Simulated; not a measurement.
# CrB2Mo: what a guessed cell relaxes into, part 3 of 3

The task: take a trial cell of CrB2Mo to zero force and stress.

DFT PBE, scalar-relativistic, plane waves, PAW.

**5. The same system, input altered**

input.yaml

```yaml
crystal:
  lattice:
    - [3.7808536134, 0.0, 0.0]
    - [-1.8904268067, 3.2743152772, 0.0]
    - [0.0, 0.0, 4.0177002369]
  atoms:
    - { symbol: Cr, position: [0.3333333333, 0.6666666667, 0.0], spin: 2.35 }
    - { symbol: B, position: [0.0, 0.0, 0.5] }
    - { symbol: B, position: [0.3333333333, 0.6666666667, 0.5] }
    - { symbol: Mo, position: [0.6666666667, 0.3333333333, 0.5], spin: -0.2 }
basis:
  ecutwfc: 420
kpoints:
  mp_grid: { grid: [12, 12, 12] }
hamiltonian:
  xc: pbe
scf:
  occupations: { method: gaussian, width: 0.1 }
  max_iter: 100
output:
  forces: true
  eigenvalues: true
  stress: true
magnetization:
  spin_polarized: true
  initial_magnetization: 1
```

The run is started by

```sh
$ dft run input.yaml --threads 1 --pin off --max-ram 2560MiB --backend cpu --events-out ev --progress --plain --runs-dir out
```

Log, shortened:

```text
Warning: RAYON_NUM_THREADS=1 ignored (pool sized by the plan → 1); use --threads N
[...]
Pseudopotentials: kind: paw
Pseudopotential: Cr, paw, valence charge 14, recommended cutoff 420 eV (normal), Cr.paw
Pseudopotential: B, paw, valence charge 3, recommended cutoff 420 eV (normal), B.paw
Pseudopotential: Mo, paw, valence charge 14, recommended cutoff 420 eV (normal), Mo.paw
Functional definition: PBE
[...]
Crystal: 4 atoms, lattice volume = 49.738 Å³
[...]
  atom   1  Cr    -0.00000000     0.00000000     0.00000000
  atom   2  B     -0.00000000     0.00000000     0.00000000
  atom   3  B     -0.00000000    -0.00000000     0.00000000
  atom   4  Mo     0.00000000     0.00000000     0.00000000
[...]
--- Stress (GPa, compression-positive) ---
        0.001093       0.000000       0.000000
       -0.000000       0.001093       0.000000
        0.000000       0.000000       0.005097
  P = ⅓ Tr σ = 0.0024 GPa (0.024 kbar)
--- Band table (eV; the first three rows and the last of 266) ---
[... band rows left out ...]
[...]
```

It took 21 s on 1 thread of Intel Xeon 6975P-C (Granite Rapids), shared host; peak memory 0.63 GiB.

**6. Can this result be trusted?**

The run converged and reported no error. Convergence says nothing about whether the input makes sense.

Here it did no harm, as the sound run's energy shows (within 1 meV an atom).

To undo it: delete magnetization.initial_magnetization (the default then holds).

```
    run     ending  energy change  pressure (GPa)  gap (eV)  abs. moment (μB)  force (eV/Å)  cycles  time
 step 4  converged              0             0.0      0.00              3.14          0.00       -  94 s
altered  converged   0.0 meV/atom             0.0      0.00              3.14          0.00      13  21 s
```

The changed input (spin start) leaves the energy the same to the digits printed.

**7. Results**

This closing draws on all 3 parts. Changes of volume or cell count from the first structure of part 1.

| quantity | value |
| --- | --- |
| symmetry at the end (tolerance 0.05 Å) | space group P-6m2 (No. 187) |
| conventional cell | a = 3.781 Å, b = 3.781 Å, c = 4.018 Å, α = 90.00°, β = 90.00°, γ = 120.00° |
| volume | 12.43 Å³/atom |
| energy over the elements | +0.90 eV/atom |
| gap on the mesh | none (metal) |
| total moment | 2.36 μB/cell |

What this shows: The space group P-6m2 (No. 187) is kept, and the volume per atom grows by 4.5 % from the first guess. With a positive formation energy it can't be a ground state. No finished test with a distortion of lower symmetry is shown, so the end may be a saddle point. Other magnetic orders were not searched.
